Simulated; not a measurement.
Geometry optimisation, DFT PBE-D3(BJ), scalar-relativistic, plane waves, PAW.

Input file:

```yaml
crystal:
  lattice:
    - [6.008003, 0.0, 0.0]
    - [3.004002, 5.203084, 0.0]
    - [0.0, 0.0, 19.131893]
  atoms:
    - { symbol: Mg, position: [0.0, 0.0, 0.0522687] }
    - { symbol: O, position: [0.3333333, 0.8333333, 0.11637] }
    - { symbol: Mg, position: [0.0, 0.5, 0.0522687] }
    - { symbol: O, position: [0.3333333, 0.3333333, 0.11637] }
    - { symbol: Mg, position: [0.5, 0.0, 0.0522687] }
    - { symbol: O, position: [0.8333333, 0.8333333, 0.11637] }
    - { symbol: Mg, position: [0.5, 0.5, 0.0522687] }
    - { symbol: O, position: [0.8333333, 0.3333333, 0.11637] }
    - { symbol: Mg, position: [0.6666667, 0.6666667, 0.1804713] }
    - { symbol: O, position: [1.0, 0.5, 0.2445725] }
    - { symbol: Mg, position: [0.6666667, 0.1666667, 0.1804713] }
    - { symbol: O, position: [1.0, 0.0, 0.2445725] }
    - { symbol: Mg, position: [0.1666667, 0.6666667, 0.1804713] }
    - { symbol: O, position: [0.5, 0.5, 0.2445725] }
    - { symbol: Mg, position: [0.1666667, 0.1666667, 0.1804713] }
    - { symbol: O, position: [0.5, 1.0, 0.2445725] }
    - { symbol: Mg, position: [0.3333333, 0.3333333, 0.3086738] }
    - { symbol: O, position: [0.6666667, 0.1666667, 0.3727751] }
    - { symbol: Mg, position: [0.3333333, 0.8333333, 0.3086738] }
    - { symbol: O, position: [0.6666667, 0.6666667, 0.3727751] }
    - { symbol: Mg, position: [0.8333333, 0.3333333, 0.3086738] }
    - { symbol: O, position: [0.1666667, 0.1666667, 0.3727751] }
    - { symbol: Mg, position: [0.8333333, 0.8333333, 0.3086738] }
    - { symbol: O, position: [0.1666667, 0.6666667, 0.3727751] }
    - { symbol: Cl, position: [0.6127585, 0.2921167, 0.4553597], spin: 1.0 }
magnetization:
  spin_polarized: true
basis:
  ecutwfc: 420.0
kpoints:
  mp_grid: { grid: [2, 2, 1] }
hamiltonian:
  xc: pbe
  dispersion: d3bj
  pseudopotentials: { kind: paw, paw: { folder: soft_1 } }
scf:
  occupations: { method: fermi_dirac, width: 0.02 }
  lower_state_search: "off"
relax:
  f_tol: 0.08
  max_steps: 25
  adjacent_minimum: "off"
  constraints: [{ sites: [0, 1, 2, 3, 4, 5, 6, 7] }]
```

Command:

```bash
$ dft run input.yaml --threads 4 --pin off --max-ram 10240MiB --backend cpu --events-out ev --progress --plain --runs-dir out
```

Question: Where does it end, and by what steps?

Answer: The forces met the threshold. The force dipped under the threshold on the way, but the program's further checks kept it going. Limits of this set-up: coarse k mesh, thin slab, slab without dipole correction, a typed lattice constant that wasn't relaxed here. After 18 steps the energy has fallen by 2.126 eV; Mg19 moved furthest, 1.59 Å. Parted: Mg9–Mg19 (3.00 → 4.20 Å), O12–Mg19 (2.12 → 3.39 Å), Mg13–Mg19 (3.00 → 4.20 Å), O14–Mg19 (2.12 → 3.39 Å), Mg15–Mg19 (3.00 → 4.20 Å), O16–Mg19 (2.12 → 3.39 Å).

```tsv
step	energy less start (eV)	largest force component (eV/Å)	accepted
0	0.0000	2.307	yes
1	-0.9195	1.429	yes
2	-1.6744	0.506	yes
3	-1.7537	0.337	yes
4	-1.7732	0.125	yes
5	-1.7797	0.092	yes
6	-1.7875	0.214	yes
7	-1.7893	0.754	yes
8	-1.7976	0.511	yes
9	-1.8171	0.087	yes
10	-1.8207	0.039	yes
11	-1.8373	0.169	yes
12	-1.8860	0.365	yes
13	-1.9569	0.417	yes
14	-2.0309	0.504	yes
15	-2.0985	0.392	yes
16	-2.1236	0.094	yes
17	-2.1258	0.119	yes
18	-2.1265	0.013	yes
```

```xyz
25
Lattice="6.0080 0.0000 0.0000 3.0040 5.2031 0.0000 0.0000 0.0000 19.1319" Properties=species:S:1:pos:R:3
Mg 0.000 0.000 1.000
O 4.506 4.336 2.226
Mg 1.502 2.602 1.000
O 3.004 1.734 2.226
Mg 3.004 0.000 1.000
O 7.510 4.336 2.226
Mg 4.506 2.602 1.000
O 6.008 1.734 2.226
Mg 5.970 3.490 3.649
O 7.510 2.601 4.615
Mg 4.506 0.867 3.529
O 5.944 0.037 4.629
Mg 3.041 3.490 3.649
O 4.506 2.528 4.629
Mg 1.502 0.824 3.649
O 6.071 5.240 4.628
Mg 2.988 1.743 5.955
O 4.506 0.867 7.003
Mg 4.506 4.335 7.496
O 6.094 3.419 7.003
Mg 6.024 1.743 5.955
O 1.502 0.966 7.002
Mg 7.510 4.317 5.955
O 2.918 3.419 7.003
Cl 4.505 0.867 8.675
```

Whether the end is a true minimum wasn't checked by a vibrational analysis.

Run time: 5.1 min on 4 threads of Arm Neoverse V1, on a shared host, peak memory 1.7 GiB.
